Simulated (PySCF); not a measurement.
# C₃H₅ClO₂Si: core binding energies at several levels of theory, part 3 of 4

PySCF 2.14.0. Atoms count from 0. The steps go on from the part before.

## (7) X-ray photoelectron lines: HF, X2C

What the job is given:

```
{"job": {"kind": "xps", "xc": "HF"}, "charge": 0, "multiplicity": 1}
C     -2.010730     0.384924    -0.175715
Si    -0.397021    -0.136307     0.537700
Cl    -0.666067    -0.795190     2.468689
O      0.444627    -1.284371    -0.366077
C      1.714567    -0.796435    -0.564392
C      1.914675     0.449366    -0.113377
O      0.816571     1.031964     0.473974
H     -1.868305     0.756778    -1.200681
H     -2.710865    -0.463398    -0.193814
H     -2.455172     1.182996     0.437579
H      2.426923    -1.455680    -1.057757
H      2.827601     1.041417    -0.152831
```

With the program's defaults for keys left out, this is: delta-SCF UKS HF, pcX-2 on the ionised atom, pcseg-1 elsewhere, spin-free X2C.

Output:

```text
ground state, core basis on atom 0 (C), 162 functions
  cycle   1  E = -1016.50254452  |g| = 6.99e-01
  cycle   2  E = -1016.59956436  |g| = 3.77e-01
  cycle   3  E = -1016.62790012  |g| = 7.90e-02
  cycle   4  E = -1016.62963111  |g| = 1.89e-02
  cycle   5  E = -1016.62975275  |g| = 3.93e-03
  cycle   6  E = -1016.62976127  |g| = 9.62e-04
  cycle   7  E = -1016.62976200  |g| = 2.60e-04
  E(ground) = -1016.62976200 Eh
hole in C 1s of atom 0
  cycle   1  E = -1005.38567677  |g| = 1.49e+00
  cycle   2  E = -1005.75515087  |g| = 7.39e-01
  cycle   3  E = -1005.93386908  |g| = 9.64e-02
  cycle   4  E = -1005.93774262  |g| = 2.14e-02
  cycle   5  E = -1005.93821475  |g| = 1.45e-02
  cycle   6  E = -1005.93854152  |g| = 7.42e-03
  cycle   7  E = -1005.93866616  |g| = 2.26e-03
  cycle   8  E = -1005.93867573  |g| = 7.74e-04
  cycle   9  E = -1005.93867665  |g| = 2.17e-04
  E(ion) = -1005.93867665 Eh   <S^2> = 0.7824   hole on atom = 1.000   binding energy = 290.919 eV
ground state, core basis on atom 1 (Si), 173 functions
  cycle   1  E = -1016.71792241  |g| = 8.18e-02
  cycle   2  E = -1016.71847039  |g| = 1.36e-02
  cycle   3  E = -1016.71850777  |g| = 4.58e-03
  cycle   4  E = -1016.71851357  |g| = 1.00e-03
  cycle   5  E = -1016.71851413  |g| = 2.27e-04
  E(ground) = -1016.71851413 Eh
hole in Si 1s of atom 1
  cycle   1  E = -947.68782120  |g| = 4.32e+00
  cycle   2  E = -948.56887233  |g| = 1.06e+00
  cycle   3  E = -948.71098421  |g| = 1.90e-01
  cycle   4  E = -948.72567598  |g| = 5.56e-02
  cycle   5  E = -948.72716379  |g| = 1.05e-02
  cycle   6  E = -948.72725176  |g| = 4.85e-03
  cycle   7  E = -948.72728005  |g| = 1.61e-03
  cycle   8  E = -948.72728534  |g| = 7.01e-04
  cycle   9  E = -948.72728635  |g| = 3.48e-04
  E(ion) = -948.72728635 Eh   <S^2> = 0.7539   hole on atom = 1.000   binding energy = 1850.136 eV
hole in Si 2p of atom 1
  cycle   1  E = -1012.40868417  |g| = 1.22e+00
  cycle   2  E = -1012.65455593  |g| = 4.87e-01
  cycle   3  E = -1012.72023290  |g| = 8.14e-02
  cycle   4  E = -1012.72337258  |g| = 2.25e-02
  cycle   5  E = -1012.72373688  |g| = 8.39e-03
  cycle   6  E = -1012.72380338  |g| = 4.06e-03
  cycle   7  E = -1012.72382882  |g| = 1.53e-03
  cycle   8  E = -1012.72383355  |g| = 6.45e-04
  cycle   9  E = -1012.72383440  |g| = 2.39e-04
  E(ion) = -1012.72383440 Eh   <S^2> = 0.7575   hole on atom = 1.002   binding energy = 108.701 eV
  2p3/2 = 108.526 eV   2p1/2 = 109.123 eV
ground state, core basis on atom 2 (Cl), 173 functions
  cycle   1  E = -1016.81446991  |g| = 1.16e-01
  cycle   2  E = -1016.81471113  |g| = 1.06e-02
  cycle   3  E = -1016.81472655  |g| = 3.96e-03
  cycle   4  E = -1016.81472982  |g| = 1.33e-03
  cycle   5  E = -1016.81473042  |g| = 4.47e-04
  E(ground) = -1016.81473042 Eh
hole in Cl 1s of atom 2
  cycle   1  E = -911.60507840  |g| = 5.42e+00
  cycle   2  E = -912.70851120  |g| = 1.14e+00
  cycle   3  E = -912.82047543  |g| = 1.04e-01
  cycle   4  E = -912.82245562  |g| = 1.99e-02
  cycle   5  E = -912.82259742  |g| = 6.69e-03
  cycle   6  E = -912.82262015  |g| = 1.97e-03
  cycle   7  E = -912.82262382  |g| = 6.74e-04
  cycle   8  E = -912.82262442  |g| = 2.42e-04
  E(ion) = -912.82262442 Eh   <S^2> = 0.7527   hole on atom = 1.000   binding energy = 2829.769 eV
hole in Cl 2p of atom 2
  cycle   1  E = -1008.78579447  |g| = 1.63e+00
  cycle   2  E = -1009.19045582  |g| = 5.53e-01
  cycle   3  E = -1009.23485709  |g| = 3.25e-02
  cycle   4  E = -1009.23538346  |g| = 1.52e-02
  cycle   5  E = -1009.23550636  |g| = 6.21e-03
  cycle   6  E = -1009.23554581  |g| = 2.35e-03
  cycle   7  E = -1009.23555371  |g| = 8.97e-04
  cycle   8  E = -1009.23555509  |g| = 3.91e-04
  E(ion) = -1009.23555509 Eh   <S^2> = 0.7582   hole on atom = 1.001   binding energy = 206.240 eV
  2p3/2 = 205.687 eV   2p1/2 = 207.292 eV
ground state, core basis on atom 3 (O), 162 functions
  cycle   1  E = -1016.66626862  |g| = 4.25e-02
  cycle   2  E = -1016.66647455  |g| = 9.75e-03
  cycle   3  E = -1016.66649016  |g| = 5.42e-03
  cycle   4  E = -1016.66649548  |g| = 7.71e-04
  cycle   5  E = -1016.66649567  |g| = 2.62e-04
  E(ground) = -1016.66649567 Eh
hole in O 1s of atom 3
  cycle   1  E = -996.06649922  |g| = 2.21e+00
  cycle   2  E = -996.57353891  |g| = 1.19e+00
  cycle   3  E = -996.88674301  |g| = 1.17e-01
  cycle   4  E = -996.89106382  |g| = 3.30e-02
  cycle   5  E = -996.89160077  |g| = 1.51e-02
  cycle   6  E = -996.89182513  |g| = 6.58e-03
  cycle   7  E = -996.89187174  |g| = 2.41e-03
  cycle   8  E = -996.89188040  |g| = 1.16e-03
  cycle   9  E = -996.89188363  |g| = 9.45e-04
  cycle  10  E = -996.89188688  |g| = 8.98e-04
  cycle  11  E = -996.89189167  |g| = 8.64e-04
  cycle  12  E = -996.89190600  |g| = 7.66e-04
  cycle  13  E = -996.89194217  |g| = 4.24e-04
  cycle  14  E = -996.89194817  |g| = 1.99e-04
  E(ion) = -996.89194817 Eh   <S^2> = 0.7817   hole on atom = 1.000   binding energy = 538.093 eV
ground state, core basis on atom 4 (C), 162 functions
  cycle   1  E = -1016.63532868  |g| = 5.45e-02
  cycle   2  E = -1016.63563474  |g| = 3.36e-02
  cycle   3  E = -1016.63583218  |g| = 3.98e-03
  cycle   4  E = -1016.63583661  |g| = 1.15e-03
  cycle   5  E = -1016.63583702  |g| = 4.34e-04
  E(ground) = -1016.63583702 Eh
hole in C 1s of atom 4
  cycle   1  E = -1005.33356970  |g| = 1.50e+00
  cycle   2  E = -1005.63239150  |g| = 9.08e-01
  cycle   3  E = -1005.89469814  |g| = 1.46e-01
  cycle   4  E = -1005.90461854  |g| = 5.04e-02
  cycle   5  E = -1005.90633632  |g| = 2.57e-02
  cycle   6  E = -1005.90763254  |g| = 1.75e-02
  cycle   7  E = -1005.90862777  |g| = 1.27e-02
  cycle   8  E = -1005.90941591  |g| = 9.68e-03
  cycle   9  E = -1005.91013622  |g| = 5.56e-03
  cycle  10  E = -1005.91034518  |g| = 2.39e-03
  cycle  11  E = -1005.91037407  |g| = 1.11e-03
  cycle  12  E = -1005.91037766  |g| = 5.04e-04
  cycle  13  E = -1005.91037831  |g| = 2.26e-04
  E(ion) = -1005.91037831 Eh   <S^2> = 0.9388   hole on atom = 1.000   binding energy = 291.855 eV
```

It took 48 s on 1 thread of Arm Neoverse V1, shared host; peak memory 0.66 GiB.

Binding energies by hole, beside the orbital energy of the ground state; the difference holds orbital relaxation and, for a density functional, its self-interaction error:

```tsv
hole	stands for	environment	ΔSCF (eV; 2p as the shell's mean)	−ε (eV)	⟨S²⟩
C1s on C0	C0	methyl carbon bonded to Si	290.92	306.0	0.782
Si1s on Si1	Si1	silicon bonded to C, Cl, 2 O, in a 5-membered ring	1850.14	1878.4	0.754
Si2p on Si1	Si1	silicon bonded to C, Cl, 2 O, in a 5-membered ring	108.72	117.3	0.757
Cl1s on Cl2	Cl2	chlorine bonded to Si	2829.77	2862.9	0.753
Cl2p on Cl2	Cl2	chlorine bonded to Si	206.22	218.5	0.758
O1s on O3	O3, O6	oxygen bonded to C, Si, in a 5-membered ring	538.09	560.6	0.782
C1s on C4	C4, C5	alkene carbon bearing oxygen	291.85 (doubtful)	307.5	0.939
```

Each hole run stands for the others of its class of like atoms.

Doubtful: the ion did not converge, its hole moved, or its ⟨S²⟩ is well above 0.75.

With the spin-orbit splitting: Si1 2p3/2 108.53, 2p1/2 109.12 eV; Cl2 2p3/2 205.69, 2p1/2 207.29 eV. The table gives each 2p level as the mean over the whole 2p shell (two parts 2p3/2, one part 2p1/2), which differs a little from the single hole in the log.

## (8) Core-electron binding energies: SCAN, X2C

Settings changed since step 7:

```diff
@@ -1,2 +1,2 @@
-{"job": {"kind": "xps", "xc": "HF"}, "charge": 0, "multiplicity": 1}
+{"job": {"kind": "xps", "basis": "pcX-1"}, "charge": 0, "multiplicity": 1}
 C     -2.010730     0.384924    -0.175715
```

Method: delta-SCF UKS SCAN, pcX-1 on the ionised atom, pcseg-1 elsewhere, spin-free X2C.

Output:

```text
ground state, core basis on atom 0 (C), 141 functions
  cycle   1  E = -1019.24118256  |g| = 8.20e-01
  cycle   2  E = -1018.99571734  |g| = 1.40e+00
  cycle   3  E = -1019.37114038  |g| = 2.05e-01
  cycle   4  E = -1019.38041329  |g| = 4.29e-02
  cycle   5  E = -1019.38084730  |g| = 1.10e-02
  cycle   6  E = -1019.38087760  |g| = 3.16e-03
  cycle   7  E = -1019.38087898  |g| = 2.10e-03
  cycle   8  E = -1019.38087941  |g| = 8.72e-04
  cycle   9  E = -1019.38088172  |g| = 1.78e-04
  E(ground) = -1019.43131400 Eh
hole in C 1s of atom 0
  cycle   1  E = -1008.12510852  |g| = 1.50e+00
  cycle   2  E = -1006.50504878  |g| = 2.08e+00
  cycle   3  E = -1008.52877053  |g| = 5.37e-01
  cycle   4  E = -1008.66322606  |g| = 2.19e-01
  cycle   5  E = -1008.68384365  |g| = 8.14e-02
  cycle   6  E = -1008.68597419  |g| = 3.95e-02
  cycle   7  E = -1008.68657147  |g| = 9.27e-03
  cycle   8  E = -1008.68659950  |g| = 6.59e-03
  cycle   9  E = -1008.68661910  |g| = 3.52e-03
  cycle  10  E = -1008.68662648  |g| = 1.13e-03
  cycle  11  E = -1008.68662643  |g| = 4.24e-04
  E(ion) = -1008.73512162 Eh   <S^2> = 0.7667   hole on atom = 1.000   binding energy = 291.058 eV
ground state, core basis on atom 1 (Si), 153 functions
  cycle   1  E = -1019.48065742  |g| = 1.85e-01
  cycle   2  E = -1019.48040303  |g| = 5.83e-02
  cycle   3  E = -1019.48023606  |g| = 5.96e-02
  cycle   4  E = -1019.48107948  |g| = 1.23e-02
  cycle   5  E = -1019.48110032  |g| = 5.10e-03
  cycle   6  E = -1019.48110567  |g| = 1.12e-03
  cycle   7  E = -1019.48110849  |g| = 1.72e-04
  E(ground) = -1019.49040037 Eh
hole in Si 1s of atom 1
  cycle   1  E = -950.47265287  |g| = 4.35e+00
  cycle   2  E = -949.99286655  |g| = 2.43e+00
  cycle   3  E = -950.69297779  |g| = 1.18e+00
  cycle   4  E = -951.48277938  |g| = 2.82e-01
  cycle   5  E = -951.51647952  |g| = 1.07e-01
  cycle   6  E = -951.52293823  |g| = 4.63e-02
  cycle   7  E = -951.52423659  |g| = 1.55e-02
  cycle   8  E = -951.52431929  |g| = 7.29e-03
  cycle   9  E = -951.52434075  |g| = 2.22e-03
  cycle  10  E = -951.52434182  |g| = 1.70e-03
  cycle  11  E = -951.52434235  |g| = 2.82e-04
  E(ion) = -951.53951501 Eh   <S^2> = 0.7521   hole on atom = 1.000   binding energy = 1849.038 eV
hole in Si 2p of atom 1
  cycle   1  E = -1015.13764581  |g| = 1.24e+00
  cycle   2  E = -1014.69984841  |g| = 1.38e+00
  cycle   3  E = -1015.35587547  |g| = 4.34e-01
  cycle   4  E = -1015.45553632  |g| = 1.01e-01
  cycle   5  E = -1015.45798785  |g| = 6.76e-02
  cycle   6  E = -1015.45987504  |g| = 1.55e-02
  cycle   7  E = -1015.45997161  |g| = 6.08e-03
  cycle   8  E = -1015.45999447  |g| = 2.27e-03
  cycle   9  E = -1015.45999689  |g| = 1.03e-03
  cycle  10  E = -1015.45999537  |g| = 4.41e-04
  E(ion) = -1015.47805123 Eh   <S^2> = 0.7517   hole on atom = 1.003   binding energy = 109.182 eV
  2p3/2 = 109.031 eV   2p1/2 = 109.657 eV
ground state, core basis on atom 2 (Cl), 153 functions
  cycle   1  E = -1019.56237814  |g| = 3.14e-01
  cycle   2  E = -1019.56221767  |g| = 5.61e-02
  cycle   3  E = -1019.56176848  |g| = 7.15e-02
  cycle   4  E = -1019.56296396  |g| = 9.38e-03
  cycle   5  E = -1019.56297018  |g| = 6.75e-03
  cycle   6  E = -1019.56298121  |g| = 1.62e-03
  cycle   7  E = -1019.56298185  |g| = 4.18e-04
  E(ground) = -1019.59730503 Eh
hole in Cl 1s of atom 2
  cycle   1  E = -914.35771518  |g| = 5.47e+00
  cycle   2  E = -914.45317984  |g| = 2.24e+00
  cycle   3  E = -915.01012233  |g| = 1.06e+00
  cycle   4  E = -915.58358967  |g| = 2.26e-01
  cycle   5  E = -915.59743277  |g| = 1.26e-01
  cycle   6  E = -915.60231832  |g| = 5.94e-02
  cycle   7  E = -915.60352311  |g| = 1.90e-02
  cycle   8  E = -915.60368639  |g| = 2.50e-03
  cycle   9  E = -915.60368713  |g| = 1.32e-03
  cycle  10  E = -915.60368799  |g| = 6.02e-04
  cycle  11  E = -915.60368837  |g| = 2.15e-04
  E(ion) = -915.64606310 Eh   <S^2> = 0.7522   hole on atom = 1.000   binding energy = 2828.657 eV
hole in Cl 2p of atom 2
  cycle   1  E = -1011.49250584  |g| = 1.70e+00
  cycle   2  E = -1011.14581233  |g| = 1.40e+00
  cycle   3  E = -1011.78078839  |g| = 5.46e-01
  cycle   4  E = -1011.95098279  |g| = 1.06e-01
  cycle   5  E = -1011.95406051  |g| = 7.18e-02
  cycle   6  E = -1011.95577089  |g| = 3.24e-02
  cycle   7  E = -1011.95620019  |g| = 3.61e-03
  cycle   8  E = -1011.95620759  |g| = 1.70e-03
  cycle   9  E = -1011.95620945  |g| = 6.96e-04
  cycle  10  E = -1011.95620868  |g| = 4.40e-04
  E(ion) = -1011.99926944 Eh   <S^2> = 0.7517   hole on atom = 1.001   binding energy = 206.753 eV
  2p3/2 = 206.159 eV   2p1/2 = 207.801 eV
ground state, core basis on atom 3 (O), 141 functions
  cycle   1  E = -1019.38543698  |g| = 2.30e-02
  cycle   2  E = -1019.38538947  |g| = 1.89e-02
  cycle   3  E = -1019.38540428  |g| = 1.70e-02
  cycle   4  E = -1019.38545711  |g| = 4.75e-03
  cycle   5  E = -1019.38546273  |g| = 7.82e-04
  cycle   6  E = -1019.38546180  |g| = 1.92e-04
  E(ground) = -1019.43295955 Eh
hole in O 1s of atom 3
  cycle   1  E = -998.75632240  |g| = 2.23e+00
  cycle   2  E = -997.98851036  |g| = 2.33e+00
  cycle   3  E = -999.34965324  |g| = 6.99e-01
  cycle   4  E = -999.40299772  |g| = 5.95e-01
  cycle   5  E = -999.57246529  |g| = 1.31e-01
  cycle   6  E = -999.57840467  |g| = 5.97e-02
  cycle   7  E = -999.57991881  |g| = 1.57e-02
  cycle   8  E = -999.58002469  |g| = 5.12e-03
  cycle   9  E = -999.58004050  |g| = 1.81e-03
  cycle  10  E = -999.58004359  |g| = 9.26e-04
  cycle  11  E = -999.58004513  |g| = 6.30e-04
  cycle  12  E = -999.58004846  |g| = 4.94e-04
  E(ion) = -999.62845675 Eh   <S^2> = 0.7628   hole on atom = 1.000   binding energy = 538.908 eV
ground state, core basis on atom 4 (C), 141 functions
  cycle   1  E = -1019.38114589  |g| = 3.72e-02
  cycle   2  E = -1019.38006739  |g| = 7.48e-02
  cycle   3  E = -1019.38136045  |g| = 1.41e-02
  cycle   4  E = -1019.38140635  |g| = 5.02e-03
  cycle   5  E = -1019.38140912  |g| = 1.60e-03
  cycle   6  E = -1019.38140995  |g| = 3.29e-04
  E(ground) = -1019.43227835 Eh
hole in C 1s of atom 4
  cycle   1  E = -1008.08195138  |g| = 1.51e+00
  cycle   2  E = -1005.57588402  |g| = 2.61e+00
  cycle   3  E = -1008.33143819  |g| = 8.29e-01
  cycle   4  E = -1008.52116528  |g| = 5.71e-01
  cycle   5  E = -1008.64054880  |g| = 1.43e-01
  cycle   6  E = -1008.64998974  |g| = 6.36e-02
  cycle   7  E = -1008.65213114  |g| = 1.81e-02
  cycle   8  E = -1008.65233926  |g| = 7.76e-03
  cycle   9  E = -1008.65239514  |g| = 6.54e-03
  cycle  10  E = -1008.65243340  |g| = 3.03e-03
  cycle  11  E = -1008.65244991  |g| = 1.00e-03
  cycle  12  E = -1008.65245036  |g| = 6.89e-04
  cycle  13  E = -1008.65245105  |g| = 1.74e-04
  E(ion) = -1008.70246387 Eh   <S^2> = 0.8031   hole on atom = 1.000   binding energy = 291.973 eV
```

It took 43 s on 1 thread of Arm Neoverse V1, shared host; peak memory 0.56 GiB.

Binding energies by hole, beside the orbital energy of the ground state; the difference holds orbital relaxation and, for a density functional, its self-interaction error:

```tsv
hole	stands for	environment	ΔSCF (eV; 2p as the shell's mean)	−ε (eV)	⟨S²⟩
C1s on C0	C0	methyl carbon bonded to Si	291.06	273.9	0.767
Si1s on Si1	Si1	silicon bonded to C, Cl, 2 O, in a 5-membered ring	1849.04	1795.6	0.752
Si2p on Si1	Si1	silicon bonded to C, Cl, 2 O, in a 5-membered ring	109.24	98.3	0.752
Cl1s on Cl2	Cl2	chlorine bonded to Si	2828.66	2763.8	0.752
Cl2p on Cl2	Cl2	chlorine bonded to Si	206.71	193.6	0.752
O1s on O3	O3, O6	oxygen bonded to C, Si, in a 5-membered ring	538.91	517.3	0.763
C1s on C4	C4, C5	alkene carbon bearing oxygen	291.97	275.1	0.803
```

Each hole run stands for the others of its class of like atoms.

With the spin-orbit splitting: Si1 2p3/2 109.03, 2p1/2 109.66 eV; Cl2 2p3/2 206.16, 2p1/2 207.80 eV. The table gives each 2p level as the mean over the whole 2p shell (two parts 2p3/2, one part 2p1/2), which differs a little from the single hole in the log.

(Part 3 of 4 ends here.)
